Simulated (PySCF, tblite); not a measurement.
**C₆H₁₁As: infrared bands, NMR shifts, spin-spin couplings and electronic excitations in gas and solvents**

Aim: compute the infrared bands, NMR shifts, spin-spin couplings and electronic excitations of C₆H₁₁As (`C=C[C@@H]1CC[AsH]C1`), and see what a dielectric continuum does where one was used.

The runs use tblite 0.8.0 and PySCF 2.14.0, with density-fitted response routines of our own; the level of theory stands in each step. All values are computed, except where a source is named. Atoms count from 0, in the outputs and in this text.

**1. The molecule as given**

18 atoms, charge 0, multiplicity 1; geometry from: force field or distance geometry start.

Bonds of the start (Å): C0–C1 1.35, C1–C2 1.50, C2–C3 1.55, C3–C4 1.53, C4–As5 1.96, As5–C6 1.98, C6–C2 1.53, C0–H7 1.08, C0–H8 1.09, C1–H9 1.07, C2–H10 1.11, C3–H11 1.10, C3–H12 1.10, C4–H13 1.11, C4–H14 1.12, As5–H15 1.56, C6–H16 1.11, C6–H17 1.12.

**2. Geometry optimisation with GFN2-xTB**

The job: settings as JSON, then the geometry in Å.

```
{"job": {"kind": "relax", "xc": "GFN2-xTB", "basis": "xTB"}, "charge": 0, "multiplicity": 1}
C      2.719000    -0.446400     0.495700
C      1.711800    -0.007500    -0.295500
C      0.289200    -0.393000    -0.009800
C     -0.640700     0.058200    -1.161900
C     -2.078300    -0.183500    -0.707700
As    -2.205000     0.329000     1.175800
C     -0.233600     0.247100     1.278400
H      3.742300    -0.163400     0.278000
H      2.514900    -1.075300     1.360100
H      1.957600     0.601800    -1.143300
H      0.209500    -1.499500     0.074500
H     -0.499800     1.131000    -1.362900
H     -0.428100    -0.525000    -2.068500
H     -2.327300    -1.259700    -0.813600
H     -2.784300     0.427600    -1.327000
H     -2.182100     1.853300     0.830400
H      0.157400     1.281300     1.405500
H      0.068600    -0.369700     2.160300
```

The run is started by

```sh
OMP_NUM_THREADS=1 python probes_run.py task.json out
```

The driver reads the jobs from task.json and runs them one after another.

Standard output:

```text
step      E/eV     max force
  0    -565.36180    2.473
  1    -565.44000    1.900
  2    -565.48248    0.343
  3    -565.49477    0.242
  4    -565.50300    0.167
  5    -565.50618    0.145
  6    -565.51051    0.146
  7    -565.51301    0.141
  8    -565.51515    0.103
  9    -565.51655    0.115
 10    -565.51778    0.084
 11    -565.51874    0.070
 12    -565.51960    0.067
 13    -565.52048    0.084
 14    -565.52144    0.103
 15    -565.52231    0.096
 16    -565.52299    0.077
 17    -565.52348    0.059
 18    -565.52390    0.054
 19    -565.52430    0.060
 20    -565.52472    0.072
 21    -565.52520    0.080
 22    -565.52578    0.072
 23    -565.52634    0.060
 24    -565.52678    0.046
 25    -565.52714    0.050
 26    -565.52751    0.058
 27    -565.52795    0.066
 28    -565.52843    0.069
 29    -565.52894    0.054
 30    -565.52956    0.069
 31    -565.53038    0.085
 32    -565.53136    0.087
 33    -565.53222    0.069
 34    -565.53285    0.061
 35    -565.53340    0.060
 36    -565.53398    0.070
 37    -565.53461    0.062
 38    -565.53524    0.057
 39    -565.53591    0.068
 40    -565.53675    0.074
 41    -565.53783    0.087
 42    -565.53900    0.093
 43    -565.54006    0.091
 44    -565.54104    0.087
 45    -565.54212    0.084
 46    -565.54336    0.091
 47    -565.54441    0.116
 48    -565.54439    0.187
 49    -565.54613    0.097
 50    -565.54720    0.088
 51    -565.54958    0.113
 52    -565.55162    0.127
 53    -565.55382    0.131
 54    -565.55552    0.104
 55    -565.55625    0.173
 56    -565.55857    0.098
 57    -565.56067    0.077
 58    -565.56491    0.102
 59    -565.56610    0.107
 60    -565.56733    0.093
 61    -565.56929    0.084
 62    -565.57083    0.077
 63    -565.57211    0.087
 64    -565.57316    0.072
 65    -565.57400    0.072
 66    -565.57472    0.070
 67    -565.57545    0.085
 68    -565.57630    0.071
 69    -565.57709    0.062
 70    -565.57754    0.063
 71    -565.57790    0.051
 72    -565.57825    0.065
 73    -565.57871    0.061
 74    -565.57916    0.044
 75    -565.57954    0.044
 76    -565.57989    0.047
 77    -565.58031    0.053
 78    -565.58086    0.066
 79    -565.58149    0.049
 80    -565.58202    0.057
 81    -565.58239    0.079
 82    -565.58275    0.057
 83    -565.58308    0.054
 84    -565.58338    0.041
 85    -565.58357    0.030
 86    -565.58370    0.021
 87    -565.58379    0.022
 88    -565.58387    0.022
 89    -565.58394    0.018
 90    -565.58400    0.015
 91    -565.58405    0.013
 92    -565.58409    0.013
 93    -565.58413    0.015
 94    -565.58417    0.013
 95    -565.58420    0.013
 96    -565.58421    0.011
 97    -565.58423    0.011
 98    -565.58424    0.009
```

Along the way: (not every step is listed)

```tsv
step	energy from step 0 (eV)	largest force (eV/Å)
0	0.0000	2.4733
1	-0.0782	1.9004
2	-0.1207	0.3427
3	-0.1330	0.2424
4	-0.1412	0.1665
5	-0.1444	0.1454
6	-0.1487	0.1464
7	-0.1512	0.1413
8	-0.1533	0.1032
16	-0.1612	0.0768
24	-0.1650	0.0457
32	-0.1696	0.0869
40	-0.1749	0.0744
48	-0.1826	0.1870
56	-0.1968	0.0980
64	-0.2114	0.0720
72	-0.2165	0.0649
80	-0.2202	0.0566
88	-0.2221	0.0220
93	-0.2223	0.0145
94	-0.2224	0.0129
95	-0.2224	0.0130
96	-0.2224	0.0107
97	-0.2224	0.0106
98	-0.2224	0.0095
```

Close pairs (by a distance rule), those that changed most:

```tsv
bond	before (Å)	after (Å)	change (Å)
As5–H15	1.563	1.514	-0.049
C0–C1	1.354	1.320	-0.034
C4–As5	1.956	1.986	+0.030
C4–H14	1.120	1.092	-0.029
C6–H17	1.118	1.093	-0.025
As5–C6	1.976	1.997	+0.021
C6–H16	1.113	1.093	-0.020
C2–C3	1.548	1.530	-0.018
```

The end geometry stands in the next job.

**3. Infrared spectrum with GFN2-xTB**

The job: settings as JSON, then the geometry in Å.

```
{"job": {"kind": "ir", "xc": "GFN2-xTB", "basis": "xTB"}, "charge": 0, "multiplicity": 1}
C      2.734386    -0.729905     0.146578
C      1.714986     0.088168    -0.036824
C      0.280806    -0.285491     0.156772
C     -0.567584     0.023263    -1.078464
C     -2.010284    -0.302167    -0.721121
As    -2.314222     0.466872     1.084894
C     -0.332596     0.486238     1.332225
H      3.754471    -0.415082     0.005010
H      2.591101    -1.755132     0.448215
H      1.885281     1.115032    -0.338228
H      0.212502    -1.360304     0.362487
H     -0.473319     1.086380    -1.317538
H     -0.222367    -0.551499    -1.941396
H     -2.149347    -1.386765    -0.669557
H     -2.717667     0.086844    -1.456123
H     -2.379374     1.889451     0.569421
H      0.025484     1.518564     1.339565
H     -0.041017     0.031851     2.282432
```

Standard output:

```text
mode    cm-1     km/mol
  1      63.4      0.16
  2      78.0      0.97
  3     190.7      0.54
  4     255.0      0.85
  5     300.8      5.33
  6     338.5      0.81
  7     443.5      6.78
  8     507.2      4.33
  9     561.3     32.09
 10     603.7     28.69
 11     667.7     16.80
 12     677.6     10.11
 13     710.7      5.55
 14     811.1     22.59
 15     845.0     58.56
 16     889.4      6.52
 17     895.9     11.38
 18     951.1      6.96
 19     996.2      2.44
 20    1018.4      0.14
 21    1023.5     13.48
 22    1059.2      8.59
 23    1089.6      5.18
 24    1107.4      5.67
 25    1156.7      1.94
 26    1194.8      3.83
 27    1201.7      0.95
 28    1249.9      3.45
 29    1262.7      1.08
 30    1297.4      1.31
 31    1308.5      2.89
 32    1333.1      1.62
 33    1422.3      3.10
 34    1456.5      0.12
 35    1463.4      0.49
 36    1488.6      1.37
 37    1715.1     14.50
 38    1848.7    802.36
 39    2914.3     11.84
 40    2924.1     46.66
 41    2938.0     35.33
 42    2949.6    105.38
 43    2955.0     36.63
 44    2957.5     48.29
 45    2966.3     68.94
 46    3040.7     45.76
 47    3095.0     26.24
 48    3120.7     59.45
```

The strongest bands and the atoms that carry them (share of the mass-weighted mode):

```tsv
cm⁻¹	km/mol	atoms
845	58.6	H15 28 %, C6 18 %, H17 12 %, H16 11 %
1849	802.4	H15 99 %
2924	46.7	H13 78 %
2950	105.4	H11 64 %
2958	48.3	H14 63 %, H12 22 %
2966	68.9	H12 58 %, H11 18 %, H14 17 %
3041	45.8	H9 91 %
3121	59.5	H7 66 %, H8 23 %
```

**4. Relaxing the molecule at PBE0-D3(BJ)/def2-SVP**

The job: settings as JSON, then the geometry in Å.

```
{"job": {"xc": "PBE0", "basis": "def2-SVP", "d3": "d3bj", "grid": 1, "shake": 0.01, "kind": "geom"}, "charge": 0, "multiplicity": 1}
C      2.754800    -0.755460     0.150760
C      1.709310     0.083640    -0.038980
C      0.260610    -0.287810     0.148120
C     -0.534350     0.025520    -1.081990
C     -2.013100    -0.308850    -0.731670
As    -2.318130     0.471690     1.082510
C     -0.323020     0.484240     1.332470
H      3.769930    -0.409630    -0.000040
H      2.589270    -1.749730     0.467570
H      1.882580     1.112600    -0.328200
H      0.203640    -1.363220     0.371310
H     -0.467520     1.087300    -1.310840
H     -0.250650    -0.541290    -1.950990
H     -2.166030    -1.384000    -0.662550
H     -2.722110     0.076080    -1.455860
H     -2.379900     1.903510     0.576900
H      0.027420     1.529680     1.337510
H     -0.050280     0.037690     2.288260
```

Standard output:

```text
step   0  E = -2470.11965289  max force = 0.042419
step   1  E = -2470.12446312  max force = 0.007880
step   2  E = -2470.12489315  max force = 0.001468
step   3  E = -2470.12496954  max force = 0.000897
step   4  E = -2470.12498341  max force = 0.001497
step   5  E = -2470.12501924  max force = 0.000715
step   6  E = -2470.12503924  max force = 0.000571
step   7  E = -2470.12505065  max force = 0.000410
optimisation converged
```

Wall time 3.5 min (1 thread of Arm Neoverse N1, shared host); peak memory 0.73 GiB.

Along the way:

```tsv
step	energy from step 0 (eV)	largest force component (eV/Å)
0	0.0000	2.1813
1	-0.1309	0.4052
2	-0.1426	0.0755
3	-0.1447	0.0461
4	-0.1451	0.0770
5	-0.1460	0.0368
6	-0.1466	0.0294
7	-0.1469	0.0211
```

Close pairs (by a distance rule), those that changed most:

```tsv
bond	before (Å)	after (Å)	change (Å)
C0–H8	1.057	1.095	+0.039
C2–C3	1.498	1.533	+0.035
C3–C4	1.556	1.522	-0.034
C3–H12	1.076	1.103	+0.028
C0–C1	1.354	1.333	-0.021
C3–H11	1.088	1.105	+0.017
C1–H9	1.083	1.099	+0.016
C4–H14	1.084	1.099	+0.015
```

The final coordinates are the input of the step that follows.

```tsv
at the end point	value
point group (found at 0.08 Å tolerance)	C1
rotational constants (GHz, main isotopes)	4.462, 0.937, 0.823
dipole moment (D)	1.00
```

**5. Shielding tensors: PBE0/pcSseg-1**

The job: settings as JSON, then the geometry in Å.

```
{"job": {"kind": "nmr", "xc": "PBE0", "basis": "pcSseg-1"}, "charge": 0, "multiplicity": 1}
C      2.724506    -0.861163    -0.115405
C      1.723367     0.018890    -0.148920
C      0.286707    -0.283351     0.144724
C     -0.647926     0.032438    -1.028646
C     -2.079965    -0.199462    -0.569523
As    -2.214333     0.552346     1.264860
C     -0.221052     0.490877     1.373821
H      3.753524    -0.566959    -0.337662
H      2.549997    -1.912040     0.139321
H      1.939688     1.065259    -0.406773
H      0.198293    -1.364147     0.358755
H     -0.513349     1.088390    -1.324776
H     -0.389799    -0.582357    -1.907496
H     -2.304714    -1.275934    -0.500842
H     -2.833387     0.254206    -1.229329
H     -2.271098     2.003365     0.785803
H      0.164736     1.521626     1.376758
H      0.101666     0.015833     2.310911
```

With the program's defaults for keys left out, this is: GIAO PBE0/pcSseg-1 NMR shielding, non-relativistic, gas phase.

Standard output:

```text
coarse grid: 65608 points
cycle   1  E = -2470.2290799932  dE = -1.891e-01  |g| = 7.657e-01  |ddm| = 3.868e+00
cycle   2  E = -2470.2127863256  dE =  1.629e-02  |g| = 6.690e-01  |ddm| = 8.310e-01
cycle   3  E = -2470.2777139372  dE = -6.493e-02  |g| = 1.512e-01  |ddm| = 6.171e-01
cycle   4  E = -2470.2830479024  dE = -5.334e-03  |g| = 4.870e-02  |ddm| = 1.917e-01
cycle   5  E = -2470.2836083334  dE = -5.604e-04  |g| = 1.292e-02  |ddm| = 4.763e-02
cycle   6  E = -2470.2836506074  dE = -4.227e-05  |g| = 3.545e-03  |ddm| = 1.329e-02
cycle   7  E = -2470.2836535279  dE = -2.920e-06  |g| = 8.610e-04  |ddm| = 3.851e-03
final grid: 139416 points
cycle   8  E = -2470.2836587246  dE =  4.818e-08  |g| = 1.166e-03  |ddm| = 3.577e-03
cycle   9  E = -2470.2836583028  dE =  4.218e-07  |g| = 1.784e-03  |ddm| = 3.182e-03
cycle  10  E = -2470.2836590727  dE = -7.699e-07  |g| = 2.252e-04  |ddm| = 1.769e-03
cycle  11  E = -2470.2836590864  dE = -1.376e-08  |g| = 3.284e-05  |ddm| = 2.375e-04
cycle  12  E = -2470.2836590866  dE = -1.746e-10  |g| = 3.329e-06  |ddm| = 2.891e-05
converged SCF energy = -2470.2836590866

GIAO shielding tensors (ppm)
atom      isotropic    diamagn.    paramagn.     s11        s22        s33       span
  0 C       62.760     253.505    -190.745    -50.346     84.850    153.776    204.122
  1 C       32.439     254.119    -221.680    -89.132     47.064    139.386    228.518
  2 C      131.122     246.624    -115.502    105.221    129.732    158.414     53.193
  3 C      141.232     247.058    -105.826    112.452    154.993    156.251     43.799
  4 C      158.856     247.684     -88.828    132.918    162.804    180.847     47.930
  5 As    1472.418    2873.353   -1400.935   1202.404   1580.489   1634.362    431.958
  6 C      157.725     246.735     -89.010    121.334    162.730    189.113     67.779
  7 H       26.032      27.949      -1.917     22.840     24.735     30.521      7.681
  8 H       25.889      30.980      -5.091     22.065     24.910     30.691      8.626
  9 H       25.403      31.142      -5.738     22.527     24.255     29.428      6.901
 10 H       29.356      33.585      -4.229     26.363     26.563     35.141      8.777
 11 H       29.995      31.680      -1.685     25.715     28.425     35.844     10.129
 12 H       29.273      30.678      -1.406     23.960     27.644     36.214     12.255
 13 H       29.915      29.698       0.218     24.215     27.576     37.956     13.742
 14 H       29.429      28.897       0.532     24.046     26.543     37.698     13.651
 15 H       27.858      29.215      -1.357     21.804     23.283     38.487     16.683
 16 H       29.727      30.641      -0.914     24.065     28.425     36.690     12.625
 17 H       29.739      30.024      -0.285     23.971     28.403     36.843     12.872
```

Run time: 77 s. Hardware: 1 thread of Arm Neoverse N1, shared host; peak memory 1.1 GiB.

Shifts follow as δ = σ(reference) − σ, with reference shieldings (ppm) from runs at the same level and on the same kind of geometry: 1H TMS 31.27, 13C TMS 184.4, 75As AsH3 1910. The references are single molecules in the gas phase. Shifts against hydride references such as AlH4− lie on their own scale.

```tsv
atoms	environment	σ (ppm)	δ (ppm)
C1	alkene CH	32.4	152.0
C0	terminal =CH2 carbon	62.8	121.6
C2	allylic sp3 CH	131.1	53.3
C3	sp3 CH2 in a ring	141.2	43.2
C6	sp3 CH2 bonded to As	157.7	26.7
C4	sp3 CH2 bonded to As	158.9	25.6
H9	hydrogen on an alkene CH	25.40	5.86
H8	hydrogen on a terminal =CH2 carbon	25.89	5.38
H7	hydrogen on a terminal =CH2 carbon	26.03	5.23
H15	hydrogen on an arsenic bonded to 2 C, in a 5-membered ring	27.86	3.41
H12	hydrogen on an sp3 CH2 in a ring	29.27	1.99
H10	hydrogen on an allylic sp3 CH	29.36	1.91
H14	hydrogen on an sp3 CH2 bonded to As	29.43	1.84
H16	hydrogen on an sp3 CH2 bonded to As	29.73	1.54
H17	hydrogen on an sp3 CH2 bonded to As	29.74	1.53
H13	hydrogen on an sp3 CH2 bonded to As	29.92	1.35
H11	hydrogen on an sp3 CH2 in a ring	29.99	1.27
As5	arsenic bonded to 2 C, H, in a 5-membered ring	1472	438
```

The run also stored atomic charges by several schemes (e):

```tsv
atoms	Mulliken	IAO	Hirshfeld	ESP fit
C0	-0.15	-0.32	-0.11	-0.37
C1	-0.14	-0.13	-0.04	-0.39
C2	-0.32	-0.10	-0.03	0.27
C3	-0.13	-0.25	-0.07	-0.34
C4	-0.35	-0.43	-0.12	-0.05
As5	0.08	0.32	0.15	-0.26
C6	-0.29	-0.43	-0.12	0.10
```

Mayer bond orders: C0–C1 1.99, C1–C2 1.00, C2–C3 0.98, C3–C4 1.01, C4–As5 1.01, As5–C6 1.00, C6–C2 0.97.

Ring of atoms C2, C3, C4, As5, C6: NICS(0) -6.4, NICS(1) -4.3, NICS(1)zz -2.9 ppm (means of both faces).

The fields below are evaluated on a grid from the run's orbitals.

Frontier orbitals at PBE0/pcSseg-1, with the share of their density that lies nearest to each atom:

```tsv
orbital	energy (eV)	lies on
HOMO	-6.84	As5 57 %; H15 9 %; C4, C6 about 7 % each
LUMO	0.16	C0, C1 about 25 % each; As5 11 %; H7, H8, H9 about 7 % each
```

ELF in a plane through or near 6 of the atoms.

Ten even steps from '0' (0.00) to '9' (1.00):
```
0000000000000000000000000000
0000000000000000000000000000
0000000000000000000000000000
0000000000000120000000000000
0000000000003785001111000000
0000000000006998216874000000
0000000232003998328996100000
0000001344300576337996100000
0001786466553431124652000000
0006999676467441013210000000
0007999678177674344420000000
0005999679653652676886000000
0000354577510451568999400000
0000001366201899527999300000
0000000133005999502898000000
0000000000004999300000000000
0000000000000574000000000000
0000000000000000000000000000
0000000000000000000000000000
0000000000000000000000000000
```
The map spans 12.8 Å across and 9.2 Å up, centred on the molecule. Atoms in the plane (x, y in Å): C1 (-1.7, 0.1), C3 (0.6, -0.9), H7 (-3.8, -0.2), H12 (0.3, -2.0), H14 (2.8, -1.2), H16 (0.2, 1.9).

log10 of the density (e/Å³) in the same plane.

Values, 10 rows by 14 columns:
```
-4.0 -4.0 -4.0 -4.0 -4.0 -4.0 -4.0 -4.0 -4.0 -4.0 -4.0 -4.0 -4.0 -4.0
-4.0 -4.0 -4.0 -4.0 -4.0 -3.7 -2.8 -2.5 -2.8 -2.8 -2.9 -3.6 -4.0 -4.0
-4.0 -4.0 -4.0 -3.9 -3.3 -2.6 -1.6 -0.9 -1.5 -1.6 -1.7 -2.5 -3.7 -4.0
-4.0 -4.0 -3.0 -2.2 -1.8 -1.6 -0.9  0.2 -0.6 -0.3 -0.4 -1.8 -3.1 -4.0
-4.0 -3.0 -1.6 -0.8 -0.5 -0.1 -0.4 -0.4 -0.9 -0.4 -0.7 -2.0 -3.2 -4.0
-4.0 -2.6 -0.9  0.2  0.1  0.6 -0.1  0.0 -0.3 -0.4 -1.0 -2.2 -3.5 -4.0
-4.0 -3.2 -1.8 -1.0 -0.8 -1.0 -1.0  0.3  0.1 -0.1 -0.1 -1.9 -3.6 -4.0
-4.0 -4.0 -3.1 -2.2 -2.0 -2.1 -1.3  0.1 -0.8 -1.2 -1.2 -2.5 -3.9 -4.0
-4.0 -4.0 -4.0 -4.0 -3.8 -3.5 -2.5 -1.8 -2.2 -2.8 -3.0 -3.8 -4.0 -4.0
-4.0 -4.0 -4.0 -4.0 -4.0 -4.0 -4.0 -3.7 -4.0 -4.0 -4.0 -4.0 -4.0 -4.0
```
The map spans 12.8 Å across and 9.2 Å up, centred on the molecule. Atoms in the plane (x, y in Å): C1 (-1.7, 0.1), C3 (0.6, -0.9), H7 (-3.8, -0.2), H12 (0.3, -2.0), H14 (2.8, -1.2), H16 (0.2, 1.9).

On the surface of density 0.002 e/bohr³ the electrostatic potential runs from -0.82 V near As5 to 0.72 V near H9.

(Part 1 of 3 ends here.)
